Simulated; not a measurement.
# Zn3Se2S: one candidate of a structure search, part 2 of 3

Aim: relax a trial structure of Zn3Se2S and see where it ends.

DFT PBE, scalar-relativistic, plane waves, PAW. Earlier steps stand in the parts before.

### 3 Rough relaxation on the coarse mesh

The input, input.yaml:

```yaml
crystal:
  lattice:
    - [3.88091743, 0.0, 0.0]
    - [-1.94045871, 3.36097308, 0.0]
    - [0.0, 0.0, 19.02788413]
  atoms:
    - { symbol: Zn, position: [0.0, 0.0, 0.0] }
    - { symbol: Zn, position: [0.0, 0.0, 0.5] }
    - { symbol: Zn, position: [0.33333333, 0.66666667, 0.16666999] }
    - { symbol: Zn, position: [0.66666667, 0.33333333, 0.66666999] }
    - { symbol: Zn, position: [0.66666667, 0.33333333, 0.33333001] }
    - { symbol: Zn, position: [0.33333333, 0.66666667, 0.83333001] }
    - { symbol: Se, position: [0.0, 0.0, 0.125] }
    - { symbol: Se, position: [0.0, 0.0, 0.625] }
    - { symbol: Se, position: [0.66666667, 0.33333333, 0.45833001] }
    - { symbol: Se, position: [0.33333333, 0.66666667, 0.95833001] }
    - { symbol: S, position: [0.33333333, 0.66666667, 0.29166999] }
    - { symbol: S, position: [0.66666667, 0.33333333, 0.79166999] }
basis:
  ecutwfc: 420
kpoints:
  mp_grid: { grid: [6, 6, 1] }
hamiltonian:
  xc: pbe
scf:
  occupations: { method: gaussian, width: 0.1 }
  lower_state_search: "off"
output:
  forces: true
  stress: true
  eigenvalues: true
relax:
  adjacent_minimum: "off"
  f_tol: 0.04
  max_steps: 70
  cell: { stress_tol: 0.4 }
```

Started as:

```
dft run input.yaml --threads 1 --pin off --max-ram 2560MiB --backend cpu --events-out ev --progress --plain --runs-dir out
```

The log of the run:

```text
Warning: RAYON_NUM_THREADS=1 ignored (pool sized by the plan → 1); use --threads N
Engine: dft, x86_64-unknown-linux-gnu
Pseudopotentials: kind: paw
Pseudopotential: Zn, paw, valence charge 12, recommended cutoff 420 eV (normal), Zn.paw
Pseudopotential: Se, paw, valence charge 16, recommended cutoff 420 eV (normal), Se.paw
Pseudopotential: S, paw, valence charge 6, recommended cutoff 420 eV (normal), S.paw
Functional definition: PBE
  parameter kappa = 0.804
  parameter beta = 0.06672455060314922
  exchange = pbe_x(kappa = kappa, mu = beta*pi^2/3)
  correlation = pbe_c(beta = beta)
Crystal: 12 atoms, lattice volume = 248.193 Å³
Basis set: ecut = 420 eV, 4947 PW (Γ), exchange–correlation on 54×54×256 points (8 copies of the dense FFT grid, shifted against one another)
Bands: 89, of which v1, the nominal top of the filled ones, is band 74 counted from 1 (73 counted from 0)
Symmetry: 12 space group operations
Space group: P63mc (ITA 186), of the structure as read, at distance tolerance 6.3e-5 Å
k-points: 7 of 36
Non-local potential: Zn, projectors of the file, l = 0: 2, l = 1: 2, l = 2: 3, l = 3: 1
Non-local potential: Se, projectors of the file, l = 0: 2, l = 1: 2, l = 2: 3, l = 3: 1
Non-local potential: S, projectors of the file, l = 0: 2, l = 1: 2, l = 2: 2
PAW form: soft (Blöchl's): semilocal exchange-correlation on the pseudo side does not see the compensation charge
PAW one-centre angular grid: Zn, 590 points (default); XC on 64 Gauss nodes
PAW one-centre angular grid: Se, 590 points (default); XC on 64 Gauss nodes
PAW one-centre angular grid: S, 110 points (default); XC on 64 Gauss nodes
Initial density: superposition of atomic densities (neutral atoms: chi_scale 0, normalization atom), corrected by the library's trained network
Initial wavefunctions: pseudopotential atomic-orbital guess
Functional: x = pbe(κ = 0.804, μ = 0.2195149727645171), c = pbe(β = 0.06672455060314922)
SCF iter   1: F=—  HF=-43602.954811 eV  |F-HF|=—  |Δ(HF+E_count)|=         —  Δρ=6.59e-4  dr2=3.67e-3  ethr=1.77e-3  ⟨swp⟩=8.6  Hψ=2695  notcnv=0  defer=2
preconditioner: auto → Resta (q_TF=auto, 2.503 Å⁻¹)  ε∞=5.9  [insulator: Δε(μ)=1.735 eV  Ē_g=11.066 eV  σ=0.100 eV  W_gap=1.00  n_scr=80 (ndim 8)  ℏωp=24.5 eV  f_vac=0.076  D(μ)=0.00/eV (n_scr^D=0)  ε∞_Penn≈5.9]
SCF iter   2: F=—  HF=-43602.954549 eV  |F-HF|=—  |Δ(HF+E_count)|=   2.61e-4  Δρ=4.40e-4  dr2=1.23e-3  ethr=2.48e-6  ⟨swp⟩=2.1  Hψ=1245  notcnv=0  defer=2
SCF iter   3: F=—  HF=-43602.954552 eV  |F-HF|=—  |Δ(HF+E_count)|=   2.92e-6  Δρ=2.10e-4  dr2=1.25e-4  ethr=8.30e-7  ⟨swp⟩=2.0  Hψ=1084  notcnv=0  defer=2
SCF iter   4: F=—  HF=-43602.954400 eV  |F-HF|=—  |Δ(HF+E_count)|=   1.53e-4  Δρ=9.53e-5  dr2=3.87e-5  ethr=8.47e-8  ⟨swp⟩=2.0  Hψ=1084  notcnv=0  defer=2
SCF iter   5: F=—  HF=-43602.954397 eV  |F-HF|=—  |Δ(HF+E_count)|=   2.06e-6  Δρ=9.18e-5  dr2=1.82e-5  ethr=2.62e-8  ⟨swp⟩=2.1  Hψ=1092  notcnv=0  defer=2
SCF iter   6: F=—  HF=-43602.954389 eV  |F-HF|=—  |Δ(HF+E_count)|=   8.06e-6  Δρ=2.73e-5  dr2=2.81e-6  ethr=1.23e-8  ⟨swp⟩=2.0  Hψ=927  notcnv=0  defer=2
SCF iter   7: F=—  HF=-43602.954389 eV  |F-HF|=—  |Δ(HF+E_count)|=   3.85e-7  Δρ=8.61e-6  dr2=2.46e-7  ethr=1.90e-9  ⟨swp⟩=2.1  Hψ=1086  notcnv=0  defer=2
SCF iter   8: F=-43602.954389 eV  HF=-43602.954389 eV  |F-HF|=1.90e-8  |Δ(HF+E_count)|=   2.66e-7  Δρ=2.37e-6  dr2=1.49e-8  ethr=6.76e-11  ⟨swp⟩=9.1  Hψ=2874  notcnv=0
SCF 1 converged in 8 iterations: F = -43602.954389 eV  dr2 = 1.49e-8
relax step   1: F+E_penalty+E_count = -43602.95438930 eV  Δ(F+E_penalty+E_count) = +0.000e0 eV  max|allowed force component| = 7.291e-1 eV/Å  Δτ_max = 0.0000 Å  P = +6.040 GPa  Ω = 248.193 Å³  (8 SCF iters, dr2 threshold 1.00e-7 eV, accepted)
Crystal: 12 atoms, lattice volume = 262.677 Å³
Basis set: ecut = 420 eV, 5201 PW (Γ), exchange–correlation on 54×54×256 points (8 copies of the dense FFT grid, shifted against one another)
Initial density: handed on by an earlier stage of this run
Initial wavefunctions: those handed on with the density
iter 1 solved again at ethr=8.57e-5 eV; its pass at ethr=3.10e-3 eV (dr2=1.27e-1 eV) is discarded
SCF iter   1: F=—  HF=-43603.442022 eV  |F-HF|=—  |Δ(HF+E_count)|=         —  Δρ=6.89e-3  dr2=1.30e-1  ethr=8.57e-5  ⟨swp⟩=1.6  Hψ=2840  notcnv=0
preconditioner: auto → Resta (q_TF=auto, 2.480 Å⁻¹)  ε∞=5.9  [insulator: Δε(μ)=1.473 eV  Ē_g=10.799 eV  σ=0.100 eV  W_gap=1.00  n_scr=80 (ndim 8)  ℏωp=23.8 eV  f_vac=0.098  D(μ)=0.00/eV (n_scr^D=0)  ε∞_Penn≈5.9]
SCF iter   2: F=—  HF=-43603.411557 eV  |F-HF|=—  |Δ(HF+E_count)|=   3.05e-2  Δρ=3.30e-3  dr2=2.89e-2  ethr=8.57e-5  ⟨swp⟩=2.9  Hψ=1051  notcnv=0
SCF iter   3: F=—  HF=-43603.406693 eV  |F-HF|=—  |Δ(HF+E_count)|=   4.86e-3  Δρ=1.54e-3  dr2=5.14e-3  ethr=1.95e-5  ⟨swp⟩=2.0  Hψ=1044  notcnv=0
SCF iter   4: F=—  HF=-43603.405159 eV  |F-HF|=—  |Δ(HF+E_count)|=   1.53e-3  Δρ=5.33e-4  dr2=1.61e-3  ethr=3.48e-6  ⟨swp⟩=2.0  Hψ=1191  notcnv=0  defer=1
SCF iter   5: F=—  HF=-43603.405145 eV  |F-HF|=—  |Δ(HF+E_count)|=   1.38e-5  Δρ=1.75e-4  dr2=1.98e-4  ethr=1.09e-6  ⟨swp⟩=2.1  Hψ=944  notcnv=0  defer=2
SCF iter   6: F=—  HF=-43603.405208 eV  |F-HF|=—  |Δ(HF+E_count)|=   6.21e-5  Δρ=8.38e-5  dr2=2.89e-5  ethr=1.34e-7  ⟨swp⟩=2.0  Hψ=1093  notcnv=0  defer=2
SCF iter   7: F=—  HF=-43603.405225 eV  |F-HF|=—  |Δ(HF+E_count)|=   1.76e-5  Δρ=3.65e-5  dr2=3.84e-6  ethr=1.95e-8  ⟨swp⟩=2.0  Hψ=1093  notcnv=0  defer=2
SCF iter   8: F=-43603.405232 eV  HF=-43603.405231 eV  |F-HF|=3.75e-7  |Δ(HF+E_count)|=   6.07e-6  Δρ=1.01e-5  dr2=3.56e-7  ethr=8.11e-10  ⟨swp⟩=9.1  Hψ=2888  notcnv=0
SCF 2 converged in 8 iterations: F = -43603.405232 eV  dr2 = 3.56e-7
relax step   2: F+E_penalty+E_count = -43603.40523156 eV  Δ(F+E_penalty+E_count) = -4.508e-1 eV  max|allowed force component| = 2.473e-1 eV/Å  Δτ_max = 0.0694 Å  P = +1.491 GPa  Ω = 262.677 Å³  energy of the carried Pulay correction = -5.677e-3 eV  (8 SCF iters, dr2 threshold 1.20e-6 eV, accepted)
Crystal: 12 atoms, lattice volume = 268.012 Å³
Basis set: ecut = 420 eV, 5309 PW (Γ), exchange–correlation on 54×54×256 points (8 copies of the dense FFT grid, shifted against one another)
iter 1 solved again at ethr=5.76e-6 eV; its pass at ethr=3.10e-3 eV (dr2=8.53e-3 eV) is discarded
SCF iter   1: F=—  HF=-43603.443243 eV  |F-HF|=—  |Δ(HF+E_count)|=         —  Δρ=1.78e-3  dr2=8.50e-3  ethr=5.76e-6  ⟨swp⟩=1.6  Hψ=2730  notcnv=0
preconditioner: auto → Resta (q_TF=auto, 2.471 Å⁻¹)  ε∞=5.8  [insulator: Δε(μ)=1.296 eV  Ē_g=10.704 eV  σ=0.100 eV  W_gap=1.00  n_scr=80 (ndim 8)  ℏωp=23.6 eV  f_vac=0.097  D(μ)=0.00/eV (n_scr^D=0)  ε∞_Penn≈5.8]
SCF iter   2: F=—  HF=-43603.441160 eV  |F-HF|=—  |Δ(HF+E_count)|=   2.08e-3  Δρ=9.02e-4  dr2=2.20e-3  ethr=5.74e-6  ⟨swp⟩=1.9  Hψ=688  notcnv=0
SCF iter   3: F=—  HF=-43603.440740 eV  |F-HF|=—  |Δ(HF+E_count)|=   4.20e-4  Δρ=1.98e-4  dr2=2.22e-4  ethr=1.49e-6  ⟨swp⟩=2.0  Hψ=959  notcnv=0
SCF iter   4: F=—  HF=-43603.440808 eV  |F-HF|=—  |Δ(HF+E_count)|=   6.79e-5  Δρ=1.89e-4  dr2=8.83e-5  ethr=1.50e-7  ⟨swp⟩=2.0  Hψ=1136  notcnv=0
SCF iter   5: F=—  HF=-43603.440787 eV  |F-HF|=—  |Δ(HF+E_count)|=   2.08e-5  Δρ=5.55e-5  dr2=9.52e-6  ethr=5.96e-8  ⟨swp⟩=2.0  Hψ=963  notcnv=0
SCF iter   6: F=—  HF=-43603.440789 eV  |F-HF|=—  |Δ(HF+E_count)|=   1.91e-6  Δρ=2.51e-5  dr2=1.86e-6  ethr=6.43e-9  ⟨swp⟩=2.0  Hψ=1141  notcnv=0
SCF iter   7: F=-43603.440790 eV  HF=-43603.440790 eV  |F-HF|=4.39e-7  |Δ(HF+E_count)|=   1.35e-6  Δρ=9.08e-6  dr2=3.21e-7  ethr=8.11e-10  ⟨swp⟩=7.1  Hψ=2798  notcnv=0
SCF 3 converged in 7 iterations: F = -43603.440790 eV  dr2 = 3.21e-7
relax step   3: F+E_penalty+E_count = -43603.44079040 eV  Δ(F+E_penalty+E_count) = -3.556e-2 eV  max|allowed force component| = 4.869e-2 eV/Å  Δτ_max = 0.0208 Å  P = +0.176 GPa  Ω = 268.012 Å³  energy of the carried Pulay correction = -7.688e-3 eV  (7 SCF iters, dr2 threshold 1.20e-6 eV, accepted)
[... 10 lines left out ...]
relax step   4: F+E_penalty+E_count = -43603.44134450 eV  Δ(F+E_penalty+E_count) = -5.541e-4 eV  max|allowed force component| = 8.254e-3 eV/Å  Δτ_max = 0.0039 Å  P = +0.003 GPa  Ω = 268.782 Å³  energy of the carried Pulay correction = -7.975e-3 eV  (6 SCF iters, dr2 threshold 1.48e-7 eV, accepted)
Basis set: ecut = 420 eV, 5309 PW (Γ), exchange–correlation on 54×54×270 points (8 copies of the dense FFT grid, shifted against one another)
Initial wavefunctions: pseudopotential atomic-orbital guess (no wavefunctions were taken with the density)
iter 1 solved again at ethr=2.09e-7 eV; its pass at ethr=3.10e-3 eV (dr2=3.10e-4 eV) is discarded
SCF iter   1: F=—  HF=-43603.399655 eV  |F-HF|=—  |Δ(HF+E_count)|=         —  Δρ=9.21e-4  dr2=8.15e-5  ethr=2.09e-7  ⟨swp⟩=3.0  Hψ=4348  notcnv=0
preconditioner: auto → Resta (q_TF=auto, 2.470 Å⁻¹)  ε∞=5.8  [insulator: Δε(μ)=1.260 eV  Ē_g=10.700 eV  σ=0.100 eV  W_gap=1.00  n_scr=80 (ndim 8)  ℏωp=23.5 eV  f_vac=0.093  D(μ)=0.00/eV (n_scr^D=0)  ε∞_Penn≈5.8]
SCF iter   2: F=—  HF=-43603.436382 eV  |F-HF|=—  |Δ(HF+E_count)|=   3.67e-2  Δρ=4.81e-4  dr2=3.95e-5  ethr=5.51e-8  ⟨swp⟩=2.0  Hψ=1015  notcnv=0
SCF iter   3: F=—  HF=-43603.448153 eV  |F-HF|=—  |Δ(HF+E_count)|=   1.18e-2  Δρ=1.30e-4  dr2=2.35e-6  ethr=2.67e-8  ⟨swp⟩=2.0  Hψ=984  notcnv=0
SCF iter   4: F=—  HF=-43603.449157 eV  |F-HF|=—  |Δ(HF+E_count)|=   1.00e-3  Δρ=2.34e-5  dr2=5.80e-7  ethr=1.59e-9  ⟨swp⟩=2.0  Hψ=994  notcnv=0
SCF iter   5: F=—  HF=-43603.449172 eV  |F-HF|=—  |Δ(HF+E_count)|=   1.43e-5  Δρ=7.43e-6  dr2=1.23e-7  ethr=3.92e-10  ⟨swp⟩=2.0  Hψ=920  notcnv=0
SCF iter   6: F=—  HF=-43603.449173 eV  |F-HF|=—  |Δ(HF+E_count)|=   1.45e-6  Δρ=3.87e-6  dr2=4.15e-8  ethr=8.33e-11  ⟨swp⟩=2.0  Hψ=980  notcnv=0
SCF iter   7: F=—  HF=-43603.449174 eV  |F-HF|=—  |Δ(HF+E_count)|=   4.31e-7  Δρ=1.58e-6  dr2=9.67e-9  ethr=2.81e-11  ⟨swp⟩=2.0  Hψ=1121  notcnv=0
SCF iter   8: F=-43603.449174 eV  HF=-43603.449174 eV  |F-HF|=3.22e-9  |Δ(HF+E_count)|=   4.65e-8  Δρ=1.03e-6  dr2=1.89e-9  ethr=5.19e-12  ⟨swp⟩=4.4  Hψ=2285  notcnv=0
SCF 5 converged in 8 iterations: F = -43603.449174 eV  dr2 = 1.89e-9
relax step   5: F+E_penalty+E_count = -43603.44917356 eV  Δ(F+E_penalty+E_count) = -7.829e-3 eV  max|allowed force component| = 8.574e-3 eV/Å  Δτ_max = 0.0000 Å  P = -0.001 GPa  Ω = 268.782 Å³  stress off target by 1.15e-2 GPa  SCF on the basis re-selected at this cell (its energy is not comparable with the rows above)  (8 SCF iters)
basis re-selected at this cell: Δ(F+E_penalty+E_count) = -7.829e-3 eV, ΔP = -0.004 GPa vs the last step (what re-selecting the basis moved, of the pressure what is left beyond the Pulay correction that the steps carried, after the strain that the cell walked since its last selection, with what the two solves' SCF thresholds leave and, on support functions, any second-order correction that the steps lacked; it is no measure of the basis error at this ecutwfc). The dense FFT grid was sized anew with the basis: this SCF ran on 27×27×135 points, the steps before it on 27×27×128, so part of this shift can come from that change (see relax.cell in the input reference). This SCF's stress stands 1.15e-2 GPa from its target on what of the cell is left free (relax.cell.stress_tol is 4.00e-1 GPa) and its largest allowed force component is 8.57e-3 eV/Å (relax.f_tol is 4.00e-2 eV/Å): within both
SCF converged after 8 iterations
Free energy (F): -43603.449174 eV
Harris-Foulkes:  -43603.449174 eV  (|F-HF|=3.22e-9)
Internal energy: -43603.449174 eV  (E = F + TS)
E sigma→0 (E₀):  -43603.449174 eV
Fermi energy:    6.850392 eV
--- Per-component energies (eV) ---
  E_band       = -1564.070055
  E_kinetic    = 1472.813525
  E_local      = -22765.176680  (includes V_loc(G=0)·N_el)
  E_nonlocal   = 1360.639533
  E_hartree    = 10382.849901
  E_xc         = -1432.215876
  E_vxc        = -876.796015  (∫ρ·V_xc dr)
  E_paw        = -19816.685106  (= ΣΔE_a)
  E_vpaw       = -1521.246485  (= ΣTr[D̂ρ^β])
  E_aug_tail   = -0.004372  (compensation charges beyond the density's cutoff)
  E_ewald      = -12805.670099
  E_smearing   = -0.000000  (= −TS)
  E_closure    = -0.000000  (closes the sum)
  Σ components = -43603.449174   (vs F -43603.449174, Δ=0.00e0)
--- Forces (eV/Å), atoms counted from 1 ---
  atom   1  Zn    -0.00000000     0.00000000    -0.00289909
  atom   2  Zn     0.00000000    -0.00000000    -0.00289909
  atom   3  Zn     0.00000000    -0.00000000     0.00857367
  atom   4  Zn    -0.00000000     0.00000000     0.00857367
  atom   5  Zn    -0.00000000    -0.00000000     0.00356777
  atom   6  Zn     0.00000000     0.00000000     0.00356777
  atom   7  Se     0.00000000     0.00000000    -0.00057262
  atom   8  Se     0.00000000    -0.00000000    -0.00057262
  atom   9  Se    -0.00000000     0.00000000    -0.00018296
  atom  10  Se     0.00000000    -0.00000000    -0.00018296
  atom  11  S      0.00000000     0.00000000    -0.00848760
  atom  12  S      0.00000000    -0.00000000    -0.00848760
  max |Σ_I F_I| component: 1.68e-6 eV/Å
--- Stress (GPa, compression-positive) ---
        0.004533      -0.000000       0.000000
       -0.000000       0.004533      -0.000000
        0.000000      -0.000000      -0.011549
  P = ⅓ Tr σ = -0.0008 GPa (-0.008 kbar)
--- Band table (eV; the first three rows and the last of 7) ---
  k-point 0: bands = ["-40.5502", "-40.5502", "-40.5464", "-40.5464", "-40.5464", "-40.5464", "-40.5409", "-40.5409", "-40.5400", "-40.5400", "-40.5400", "-40.5400", "-40.5367", "-40.5367", "-40.5367", "-40.5367", "-40.5294", "-40.5294", "-40.5294", "-40.5294", "-6.9405", "-6.7797", "-6.7541", "-6.3944", "-6.3625", "-6.1577", "-0.3578", "-0.3578", "-0.3565", "-0.3565", "-0.3203", "-0.3088", "-0.2314", "-0.1964", "-0.1964", "-0.1959", "-0.1959", "-0.1653", "-0.1653", "-0.1616", "-0.1616", "-0.1162", "-0.1023", "0.0173", "0.0173", "0.0187", "0.0187", "0.1213", "0.1213", "0.1244", "0.1244", "0.1456", "0.1456", "0.1493", "0.1493", "0.2520", "1.0178", "2.1074", "2.2450", "4.1754", "4.3431", "5.0394", "5.0394", "5.0730", "5.0730", "5.6957", "5.6957", "5.8318", "5.8318", "6.0327", "6.1088", "6.1088", "6.2203", "6.2203", "7.4750", "8.4671", "8.8735", "8.9044", "8.9467", "9.0437", "11.8880", "12.0584", "12.0584", "12.1399", "12.2668", "12.2793", "12.2793", "12.4467", "12.4467"]
  k-point 1: bands = ["-40.5501", "-40.5501", "-40.5465", "-40.5465", "-40.5464", "-40.5464", "-40.5409", "-40.5409", "-40.5400", "-40.5400", "-40.5399", "-40.5399", "-40.5368", "-40.5368", "-40.5367", "-40.5367", "-40.5294", "-40.5294", "-40.5293", "-40.5293", "-6.7851", "-6.6402", "-6.6092", "-6.2825", "-6.2604", "-6.0746", "-0.3524", "-0.3508", "-0.3225", "-0.3205", "-0.2979", "-0.2819", "-0.2100", "-0.1944", "-0.1901", "-0.1689", "-0.1660", "-0.1602", "-0.1409", "-0.1297", "-0.1277", "-0.0984", "-0.0857", "0.0088", "0.0176", "0.0203", "0.0334", "0.1087", "0.1183", "0.1234", "0.1256", "0.1291", "0.1490", "0.1521", "0.1578", "0.2862", "1.2336", "2.1681", "2.2712", "3.6349", "3.7430", "4.1558", "4.1731", "4.5853", "4.7032", "4.7080", "4.7652", "5.1350", "5.3407", "5.3410", "5.5387", "5.8225", "5.8296", "5.9815", "8.6890", "9.2829", "9.6914", "9.8696", "9.9061", "10.0715", "11.2131", "11.2198", "11.8033", "11.9542", "12.1426", "12.4014", "12.4390", "12.5512", "12.7934"]
  k-point 2: bands = ["-40.5501", "-40.5501", "-40.5465", "-40.5465", "-40.5464", "-40.5464", "-40.5408", "-40.5408", "-40.5400", "-40.5400", "-40.5398", "-40.5398", "-40.5368", "-40.5368", "-40.5367", "-40.5367", "-40.5294", "-40.5294", "-40.5292", "-40.5292", "-6.4164", "-6.3211", "-6.2775", "-6.0633", "-6.0453", "-5.9259", "-0.3245", "-0.3182", "-0.2588", "-0.2536", "-0.2240", "-0.2111", "-0.1800", "-0.1702", "-0.1690", "-0.1297", "-0.1227", "-0.1062", "-0.0621", "-0.0558", "-0.0430", "-0.0388", "0.0087", "0.0289", "0.0305", "0.0348", "0.0702", "0.0892", "0.1287", "0.1386", "0.1413", "0.1590", "0.1631", "0.1773", "0.2201", "0.3543", "1.5182", "1.7391", "1.7869", "2.2561", "2.3747", "2.8156", "3.0721", "3.7209", "3.8392", "4.1422", "4.2343", "4.6765", "4.7547", "4.8890", "5.0392", "5.3276", "5.3563", "5.5372", "9.0162", "9.3666", "9.6452", "9.8580", "9.9167", "10.1658", "10.5151", "10.8506", "11.4599", "11.9446", "12.3144", "12.7083", "12.7892", "13.0723", "13.4479"]
  k-point 6: bands = ["-40.5500", "-40.5500", "-40.5465", "-40.5465", "-40.5465", "-40.5465", "-40.5407", "-40.5407", "-40.5398", "-40.5398", "-40.5398", "-40.5398", "-40.5368", "-40.5368", "-40.5368", "-40.5368", "-40.5292", "-40.5292", "-40.5292", "-40.5292", "-6.0066", "-6.0066", "-5.9389", "-5.9389", "-5.9279", "-5.9279", "-0.2454", "-0.2384", "-0.2056", "-0.2056", "-0.1780", "-0.1780", "-0.1385", "-0.1385", "-0.0752", "-0.0657", "-0.0657", "-0.0643", "-0.0160", "-0.0101", "0.0350", "0.0350", "0.0581", "0.0581", "0.1114", "0.1114", "0.1156", "0.1156", "0.1161", "0.1227", "0.3012", "0.3012", "0.3284", "0.3284", "0.3619", "0.3739", "1.4016", "1.4016", "1.5797", "1.6674", "1.6877", "1.6877", "2.8769", "2.9972", "2.9972", "3.1430", "3.7089", "3.7089", "4.1078", "4.1078", "4.3838", "4.6651", "4.6837", "4.6837", "10.0648", "10.1090", "10.1090", "10.8334", "11.1720", "11.1720", "11.2294", "11.2294", "11.9030", "12.2952", "12.2952", "12.6429", "13.4494", "13.4639", "13.4639"]
--- Relaxed structure (4 steps of the walk, 4 accepted, 1 SCFs on fresh bases) ---
  F+E_penalty+E_count = -43603.44917356 eV   max|allowed force component| = 8.574e-3 eV/Å   (the final SCF, on the basis selected at the relaxed cell)
  cell:  # Å, volume = 268.7821 Å³
    - [3.9838386283806813, -2.9633074701527317e-9, -5.630835092308218e-18]
    - [-1.991919311624041, 3.4501054582370774, 2.136955495215839e-18]
    - [-2.760761590650962e-17, -3.84105939177714e-18, 19.555380923164755]
  atoms:
    - { symbol: Zn, position: [-2.804301595444654e-20, -1.2563789273896739e-20, 0.00011993231027215826] }
    - { symbol: Zn, position: [-2.8043015954443686e-20, -1.2563789273884394e-20, 0.5001199323102723] }
    - { symbol: Zn, position: [0.3333333333333333, 0.6666666666666666, 0.17158613889614074] }
    - { symbol: Zn, position: [0.6666666666666666, 0.33333333333333326, 0.6715861388961409] }
    - { symbol: Zn, position: [0.6666666666666666, 0.33333333333333326, 0.3286193637816117] }
    - { symbol: Zn, position: [0.3333333333333333, 0.6666666666666666, 0.8286193637816118] }
    - { symbol: Se, position: [-4.516024008727395e-19, -2.0232621945388922e-19, 0.12693137996815695] }
    - { symbol: Se, position: [-4.516024008727366e-19, -2.0232621945388583e-19, 0.6269313799681572] }
    - { symbol: Se, position: [0.6666666666666666, 0.33333333333333326, 0.45561547814650527] }
    - { symbol: Se, position: [0.3333333333333333, 0.6666666666666666, 0.9556154781465054] }
    - { symbol: S, position: [0.3333333333333333, 0.6666666666666666, 0.29212770689731327] }
    - { symbol: S, position: [0.6666666666666666, 0.33333333333333326, 0.7921277068973134] }
```

Run time: 99 s. Hardware: 1 thread of AMD EPYC 7R43 (Zen 3), shared host; peak memory 0.62 GiB.

Relaxation path:

| step | energy from step 1 (eV/cell) | largest force component (eV/Å) | pressure (GPa) | volume (Å³) |
| --- | --- | --- | --- | --- |
| 1 | 0.0000 | 0.7291 | 6.04 | 248.19 |
| 2 | -0.4508 | 0.2473 | 1.49 | 262.68 |
| 3 | -0.4864 | 0.0487 | 0.18 | 268.01 |
| 4 | -0.4870 | 0.0083 | 0.00 | 268.78 |
| 5 | -0.4948 | 0.0086 | 0.00 | 268.78 |

Step 1 is the start. Step 5 repeats the geometry before it on a plane-wave basis chosen anew for that cell, so its energy need not be comparable with the rows above.

|  | before | after | change |
| --- | --- | --- | --- |
| a (Å) | 3.881 | 3.984 | +2.7 % |
| b (Å) | 3.881 | 3.984 | +2.7 % |
| c (Å) | 19.028 | 19.555 | +2.8 % |
| volume (Å³/atom) | 20.68 | 22.40 | +8.3 % |
| shortest distance (Å) | 2.377 | 2.357 | -0.8 % |
| space group (0.01 Å) | P6_3mc | P6_3mc | same |

Forces and stress were held to the start's 12 operations: a distortion of lower symmetry was not tested.

(Continued in part 3 of 3.)
